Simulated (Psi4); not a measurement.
# MP2/def2-SVPD (core potential) run of CH3In (SMILES C[In])

Aim: the vertical ionisation energy of CH3In at MP2/def2-SVPD (core potential), from 2 runs. 

Program for the calculation: Psi4 1.11.

4 further runs of the same task are left out: 4 that didn't finish.

### Step 1. The system as given

CH3In has 5 atoms, charge 0, and is taken as a singlet. As SMILES, `C[In]`. Geometry: relaxed at PBE0-D4/def2-TZVP.

Bond lengths: C1–In2 2.238 Å, C1–H3 1.096 Å, C1–H4 1.096 Å, C1–H5 1.096 Å. Angles: In2–C1–H3 111.3°, In2–C1–H4 111.3°, In2–C1–H5 111.3°, H3–C1–H4 107.6°, H3–C1–H5 107.6°, H4–C1–H5 107.6°.

### Step 2. A single-point energy at MP2/def2-SVPD (core potential)

calc.inp

```
memory 2.2 GB

molecule m {
  0 1
  C
  In 1 2.237599
  H 1 1.095905 2 111.2562
  H 1 1.095905 3 107.62869 2 122.12592
  H 1 1.0959 3 107.62891 4 115.74742
  symmetry c1
}

set {
  basis           def2-SVPD
  reference       rhf
  puream          true
  e_convergence   1e-09
  d_convergence   1e-08
  scf_type        pk
  num_frozen_docc 5
  mp2_type        conv
}

result, w = energy("mp2", return_wfn=True)
print_variables()
```

Started as:

```
psi4 -i calc.inp -o calc.out -n 1
```

calc.out:

```text
Psi4 1.11 release

   => Loading Basis Set <=

    Name: DEF2-SVPD
    Role: ORBITAL
    Keyword: BASIS

    !!!  WARNING: ECP capability is in beta. Please check occupations closely.  !!!

         ---------------------------------------------------------
                                   SCF
                              RHF Reference
                        1 Threads,   2098 MiB Core
         ---------------------------------------------------------

  ==> Geometry <==

    Molecular point group: c1
    Full point group: C1

    Geometry (in Angstrom), charge = 0, multiplicity = 1:

       Center              X                  Y                   Z               Mass
    ------------   -----------------  -----------------  -----------------  -----------------
         C            0.000000095318     0.000000000901    -1.969620289040    12.000000000000
         IN           0.000000095318     0.000000000901     0.267978710960   114.903878776000
         H            0.000000095318     1.021349097985    -2.366928470320     1.007825032230
         H           -0.884517056173    -0.510671953969    -2.366925376162     1.007825032230
         H            0.884504958558    -0.510677257461    -2.366932124627     1.007825032230

  Running in c1 symmetry.

  Rotational constants: A =      5.34495  B =      0.22992  C =      0.22992 [cm^-1]
  Rotational constants: A = 160237.42879  B =   6892.79205  C =   6892.79091 [MHz]
  Nuclear repulsion =   51.184427394875748

  Charge       = 0
  Multiplicity = 1
  Electrons    = 30
  Nalpha       = 15
  Nbeta        = 15

  ==> Algorithm <==

  SCF Algorithm Type is PK.
  DIIS enabled.
  MOM disabled.
  Fractional occupation disabled.
  Guess Type is SAD.
  Energy threshold   = 1.00e-09
  Density threshold  = 1.00e-08
  Integral threshold = 1.00e-12

  ==> Primary Basis <==

  Basis Set: DEF2-SVPD
    Blend: DEF2-SVPD
    Number of shells: 32
    Number of basis functions: 76
    Number of Cartesian functions: 81
    Spherical Harmonics?: true
    Max angular momentum: 2

  Core potential: DEF2-SVPD
    Number of shells: 4
    Number of ECP primitives: 18
    Number of ECP core electrons: 28
    Max angular momentum: 3

  ==> Integral Setup <==

  Using in-core PK algorithm.
   Calculation information:
      Number of atoms:                   5
      Number of AO shells:              32
      Number of primitives:             57
      Number of atomic orbitals:        81
      Number of basis functions:        76

      Integral cutoff                 1.00e-12
      Number of threads:                 1

  Performing in-core PK
  Using 8564402 doubles for integral storage.
  We computed 139555 shell quartets total.
  Whereas there are 139656 unique shell quartets.

  ==> DiskJK: Disk-Based J/K Matrices <==

    J tasked:                  Yes
    K tasked:                  Yes
    wK tasked:                  No
    Memory [MiB]:             1573
    Schwarz Cutoff:          1E-12

  Minimum eigenvalue in the overlap matrix is 5.4991289727E-04.
  Reciprocal condition number of the overlap matrix is 7.4706634255E-05.
    Using symmetric orthogonalization.

  ==> Pre-Iterations <==

  SCF Guess: Superposition of Atomic Densities via on-the-fly atomic UHF (no occupation information).

   -------------------------
    Irrep   Nso     Nmo
   -------------------------
     A         76      76
   -------------------------
    Total      76      76
   -------------------------

  ==> Iterations <==

                        Total Energy        Delta E     RMS |[F,P]|

   @RHF iter SAD:  -227.45879305422844   -2.27459e+02   0.00000e+00
   @RHF iter   1:  -228.62825854496828   -1.16947e+00   6.75578e-03 ADIIS/DIIS
   @RHF iter   2:  -228.74741011381843   -1.19152e-01   3.43498e-03 ADIIS/DIIS
   @RHF iter   3:  -228.78322175556985   -3.58116e-02   3.97922e-04 ADIIS/DIIS
   @RHF iter   4:  -228.78436549707465   -1.14374e-03   1.57956e-04 ADIIS/DIIS
   @RHF iter   5:  -228.78453971735024   -1.74220e-04   3.46362e-05 DIIS
   @RHF iter   6:  -228.78455633764946   -1.66203e-05   7.69732e-06 DIIS
   @RHF iter   7:  -228.78455713539978   -7.97750e-07   1.52095e-06 DIIS
   @RHF iter   8:  -228.78455716202646   -2.66267e-08   3.25036e-07 DIIS
   @RHF iter   9:  -228.78455716321000   -1.18354e-09   6.14184e-08 DIIS
   @RHF iter  10:  -228.78455716325962   -4.96243e-11   1.39881e-08 DIIS
   @RHF iter  11:  -228.78455716326346   -3.83693e-12   4.67012e-09 DIIS
  Energy and wave function converged.

  ==> Post-Iterations <==

    Orbital Energies [Eh]
    ---------------------

    Doubly Occupied:

       1A    -11.190270     2A     -5.363937     3A     -3.620608
       4A     -3.620608     5A     -3.610392     6A     -1.008484
       7A     -1.008484     8A     -1.002734     9A     -0.997327
      10A     -0.997327    11A     -0.880878    12A     -0.522841
      13A     -0.522839    14A     -0.450887    15A     -0.269030

    Virtual:

      16A      0.033526    17A      0.033526    18A      0.060179
      19A      0.101495    20A      0.120974    21A      0.120974
      22A      0.137616    23A      0.137617    24A      0.144847
      25A      0.224804    26A      0.227206    27A      0.227218
      28A      0.290238    29A      0.292982    30A      0.292984
      31A      0.325495    32A      0.325499    33A      0.379988
      34A      0.407662    35A      0.407664    36A      0.427537
      37A      0.450210    38A      0.470137    39A      0.470143
      40A      0.493272    41A      0.539170    42A      0.539220
      43A      0.544360    44A      0.570914    45A      0.570922
      46A      0.593354    47A      0.648549    48A      0.648557
      49A      0.779880    50A      0.784317    51A      0.784321
      52A      1.073425    53A      1.073432    54A      1.133671
      55A      1.230515    56A      1.230545    57A      1.250144
      58A      1.329701    59A      1.816575    60A      1.816576
      61A      1.960022    62A      2.121791    63A      2.128883
      64A      2.128887    65A      2.323174    66A      2.323179
      67A      2.615253    68A      2.841899    69A      2.841900
      70A      3.108659    71A      3.436700    72A      3.436710
      73A     16.707244    74A     16.707246    75A     17.502457
      76A     61.707368

    Final Occupation by Irrep:
              A
    DOCC [    15 ]
    NA   [    15 ]
    NB   [    15 ]

  @RHF Final Energy:  -228.78455716326346

   => Energetics <=

    Nuclear Repulsion Energy =             51.1844273948757476
    One-Electron Energy =                -489.8046772406817695
    Two-Electron Energy =                 209.8356926825425717
    Total Energy =                       -228.7845571632634574

Computation Completed

Properties will be evaluated at   0.000000,   0.000000,   0.000000 [a0]

Properties computed using the SCF density matrix

 Multipole Moments:

 ------------------------------------------------------------------------------------
     Multipole            Electronic (a.u.)      Nuclear  (a.u.)        Total (a.u.)
 ------------------------------------------------------------------------------------

 L = 1.  Multiply by 2.5417464519 to convert [e a0] to [Debye]
 Dipole X            :          0.0000183           -0.0000178            0.0000005
 Dipole Y            :         -0.0000002           -0.0000002           -0.0000003
 Dipole Z            :         25.0323380          -25.1162645           -0.0839264
 Magnitude           :                                                    0.0839264

 ------------------------------------------------------------------------------------

	total time  =          5 seconds =       0.08 minutes
 MINTS: Wrapper to libmints.

   Calculation information:
      Number of threads:                 1
      Number of atoms:                   5
      Number of AO shells:              32
      Number of SO shells:              32
      Number of primitives:             57
      Number of atomic orbitals:        81
      Number of basis functions:        76

      Number of irreps:                  1
      Integral cutoff                 1.00e-12
      Number of functions per irrep: [  76 ]

 OEINTS: Overlap, kinetic, potential, dipole, and quadrupole integrals
         stored in file 35.

      Computing two-electron integrals...done
      Computed 3174759 non-zero two-electron integrals.
        Stored in file 33.

  Module OCC Options:
  ----------------------------------------------------------------------------
  ACTIVE                        => (empty)
  BASIS_RELATIVISTIC            => (empty)
  BENCH                         => (empty)
  CACHELEVEL                    => (empty)
  CCL_ENERGY                    => (empty)
  CC_MAXITER                    => (empty)
  CC_TYPE                       => (empty)
  CEPA_OS_SCALE                 => (empty)
  CEPA_SOS_SCALE                => (empty)
  CEPA_SS_SCALE                 => (empty)
  CEPA_TYPE                     => (empty)
  CI_TYPE                       => (empty)
  CUBEPROP_BASIS_FUNCTIONS      => (empty)
  CUBEPROP_FILEPATH             => (empty)
  CUBEPROP_ISOCONTOUR_THRESHOLD => (empty)
  CUBEPROP_ORBITALS             => (empty)
  CUBEPROP_TASKS                => (empty)
  CUBIC_BASIS_TOLERANCE         => (empty)
  CUBIC_BLOCK_MAX_POINTS        => (empty)
  CUBIC_GRID_OVERAGE            => (empty)
  CUBIC_GRID_SPACING            => (empty)
  CUTOFF                        => (empty)
  DDX                           => (empty)
  DEBUG                         => (empty)
  DERTYPE                       => (empty)
  DF_BASIS_CC                   => (empty)
  DIE_IF_NOT_CONVERGED          => (empty)
  DIIS_MAX_VECS                 => (empty)
  DIIS_MIN_VECS                 => (empty)
  DKH_ORDER                     => (empty)
  DOCC                          => (empty)
  DO_DIIS                       => (empty)
  DO_LEVEL_SHIFT                => (empty)
  DO_SCS                        => (empty)
  DO_SOS                        => (empty)
  E3_SCALE                      => (empty)
  EA_POLES                      => (empty)
  EKT_EA                        => (empty)
  EKT_IP                        => (empty)
  EP_EA_POLES                   => (empty)
  EP_IP_POLES                   => (empty)
  EP_MAXITER                    => (empty)
  EXTERNAL_POTENTIAL_SYMMETRY   => (empty)
  E_CONVERGENCE                 => 1e-09           !
  FREEZE_CORE                   => (empty)
  FREEZE_CORE_POLICY            => (empty)
  FROZEN_DOCC                   => (empty)
  FROZEN_UOCC                   => (empty)
  INTEGRAL_PACKAGE              => (empty)
  IP_POLES                      => (empty)
  LEVEL_SHIFT                   => (empty)
  LITERAL_CFOUR                 => (empty)
  LS_THC_BASIS_TOLERANCE        => (empty)
  LS_THC_DF                     => (empty)
  LS_THC_PRUNING_SCHEME         => (empty)
  LS_THC_RADIAL_POINTS          => (empty)
  LS_THC_SPHERICAL_POINTS       => (empty)
  LS_THC_S_EPSILON              => (empty)
  LS_THC_WEIGHTS_TOLERANCE      => (empty)
  MAT_NUM_COLUMN_PRINT          => (empty)
  MAX_MOGRAD_CONVERGENCE        => (empty)
  MAX_RADIAL_MOMENT             => (empty)
  MBIS_D_CONVERGENCE            => (empty)
  MBIS_MAXITER                  => (empty)
  MBIS_PRUNING_SCHEME           => (empty)
  MBIS_RADIAL_POINTS            => (empty)
  MBIS_SPHERICAL_POINTS         => (empty)
  MOGRAD_DAMPING                => (empty)
  MOLDEN_WITH_VIRTUAL           => (empty)
  MO_MAXITER                    => (empty)
  MO_READ                       => (empty)
  MO_STEP_MAX                   => (empty)
  MO_WRITE                      => (empty)
  MP2_OS_SCALE                  => (empty)
  MP2_SOS_SCALE                 => (empty)
  MP2_SOS_SCALE2                => (empty)
  MP2_SS_SCALE                  => (empty)
  MP2_TYPE                      => CONV            !
  MP_TYPE                       => (empty)
  NAT_ORBS                      => (empty)
  NUM_FROZEN_DOCC               => 5               !
  NUM_FROZEN_UOCC               => (empty)
  NUM_GPUS                      => (empty)
  OCC_ORBS_PRINT                => (empty)
  OEPROP                        => (empty)
  OPT_METHOD                    => (empty)
  ORBITAL_OPTIMIZER_PACKAGE     => (empty)
  ORB_OPT                       => FALSE           !
  ORB_RESP_SOLVER               => (empty)
  ORTH_TYPE                     => (empty)
  OS_SCALE                      => (empty)
  PARENT_SYMMETRY               => (empty)
  PCG_BETA_TYPE                 => (empty)
  PCG_CONVERGENCE               => (empty)
  PCG_MAXITER                   => (empty)
  PCM                           => (empty)
  PE                            => (empty)
  PRINT                         => (empty)
  PRINT_NOONS                   => (empty)
  PROPERTIES                    => (empty)
  PROPERTIES_ORIGIN             => (empty)
  PUREAM                        => TRUE            !
  QC_MODULE                     => (empty)
  RAS1                          => (empty)
  RAS2                          => (empty)
  RAS3                          => (empty)
  RAS4                          => (empty)
  RELATIVISTIC                  => (empty)
  RELAXED                       => (empty)
  REMP_A                        => (empty)
  RESTRICTED_DOCC               => (empty)
  RESTRICTED_UOCC               => (empty)
  RMS_MOGRAD_CONVERGENCE        => (empty)
  R_CONVERGENCE                 => (empty)
  SCF_TYPE                      => PK              !
  SCREENING                     => (empty)
  SCS_TYPE                      => (empty)
  SOCC                          => (empty)
  SOS_TYPE                      => (empty)
  SPIN_SCALE_TYPE               => NONE            !
  SS_SCALE                      => (empty)
  SYMMETRIZE                    => (empty)
  TPDM_ABCD_TYPE                => (empty)
  WFN                           => (empty)
  WFN_TYPE                      => OMP2            !
  WRITER_FILE_LABEL             => (empty)
  ZORA_BASIS_TOLERANCE          => (empty)
  ZORA_NR_DEBUG                 => (empty)
  ZORA_PRUNING_SCHEME           => (empty)
  ZORA_RADIAL_POINTS            => (empty)
  ZORA_SPHERICAL_POINTS         => (empty)

 ==============================================================================
 ==============================================================================
 ==============================================================================

                             MP2

 ==============================================================================
 ==============================================================================
 ==============================================================================

	MO spaces per irreps...

	IRREP   FC    OCC   VIR  FV
	==============================
	   A     5    10    61    0
	==============================

	Memory is   2200 MB
	Cost of iabc is     24 MB
	Cost of abcd is    104 MB
	Switching to the incore algorithm for iabc..
	Switching to the incore algorithm for abcd..

	Computing MP2 energy using SCF MOs (Canonical MP2)...
	==============================================================================
	Nuclear Repulsion Energy (a.u.)    :    51.18442739487575
	SCF Energy (a.u.)                  :  -228.78455716326346
	REF Energy (a.u.)                  :  -228.78455716326346
	Alpha-Alpha Contribution (a.u.)    :    -0.02543725564419
	Alpha-Beta Contribution (a.u.)     :    -0.17994741227573
	Beta-Beta Contribution (a.u.)      :    -0.02543725564419
	Scaled_SS Correlation Energy (a.u.):    -0.01695817042946
	Scaled_OS Correlation Energy (a.u.):    -0.21593689473088
	SCS-MP2 Total Energy (a.u.)        :  -229.01745222842379
	SOS-MP2 Total Energy (a.u.)        :  -229.01848879922190
	SCSN-MP2 Total Energy (a.u.)       :  -228.87409630313101
	SCS-MP2-VDW Total Energy (a.u.)    :  -229.04032710662059
	SOS-PI-MP2 Total Energy (a.u.)     :  -229.03648354044947
	MP2 Correlation Energy (a.u.)      :    -0.23082192356411
	MP2 Total Energy (a.u.)            :  -229.01537908682758
	==============================================================================

	total time  =          3 seconds =       0.05 minutes

  Variable Map:
  ----------------------------------------------------------------------------
  "CURRENT CORRELATION ENERGY"           =>      -0.230821923564
  "CURRENT ENERGY"                       =>    -229.015379086828
  "CURRENT REFERENCE ENERGY"             =>    -228.784557163263
  "DD SOLVATION ENERGY"                  =>       0.000000000000
  "HF KINETIC ENERGY"                    =>     112.700661056942
  "HF POTENTIAL ENERGY"                  =>    -341.485218220205
  "HF TOTAL ENERGY"                      =>    -228.784557163263
  "HF VIRIAL RATIO"                      =>       3.030019655765
  "MP2 CORRELATION ENERGY"               =>      -0.230821923564
  "MP2 DOUBLES ENERGY"                   =>      -0.230821923564
  "MP2 OPPOSITE-SPIN CORRELATION ENERGY" =>      -0.179947412276
  "MP2 SAME-SPIN CORRELATION ENERGY"     =>      -0.050874511288
  "MP2 SINGLES ENERGY"                   =>       0.000000000000
  "MP2 TOTAL ENERGY"                     =>    -229.015379086828
  "NUCLEAR REPULSION ENERGY"             =>      51.184427394876
  "ONE-ELECTRON ENERGY"                  =>    -489.804677240682
  "PCM POLARIZATION ENERGY"              =>       0.000000000000
  "PE ENERGY"                            =>       0.000000000000
  "SCF ITERATION ENERGY"                 =>    -228.784557163263
  "SCF ITERATIONS"                       =>      11.000000000000
  "SCF TOTAL ENERGY"                     =>    -228.784557163263
  "SCS(N)-MP2 CORRELATION ENERGY"        =>      -0.089539139868
  "SCS(N)-MP2 TOTAL ENERGY"              =>    -228.874096303131
  "SCS-MP2 CORRELATION ENERGY"           =>      -0.232895065160
  "SCS-MP2 TOTAL ENERGY"                 =>    -229.017452228424
  "SCS-MP2-VDW CORRELATION ENERGY"       =>      -0.255769943357
  "SCS-MP2-VDW TOTAL ENERGY"             =>    -229.040327106621
  "SOS-MP2 CORRELATION ENERGY"           =>      -0.233931635958
  "SOS-MP2 TOTAL ENERGY"                 =>    -229.018488799222
  "SOS-PI-MP2 CORRELATION ENERGY"        =>      -0.251926377186
  "SOS-PI-MP2 TOTAL ENERGY"              =>    -229.036483540449
  "TWO-ELECTRON ENERGY"                  =>     209.835692682543

  Array Variable Map:
  ----------------------------------------------------------------------------
  "CURRENT DIPOLE"                       =>       0.000000480129 ... -0.083926437384 1 by 3
  "SCF DIPOLE"                           =>       0.000000480129 ... -0.083926437384 1 by 3
  "SCF TOTAL ENERGIES"                   =>    -227.458793054228 ... -228.784557163263 1 by 12

    Psi4 run time: 0:00:10.07
```

Run time: 14 s. Hardware: 1 thread of Intel Xeon at 2.50GHz (Skylake/Cascade Lake), shared host; peak memory 0.33 GiB.

[end of part 1 of 2]
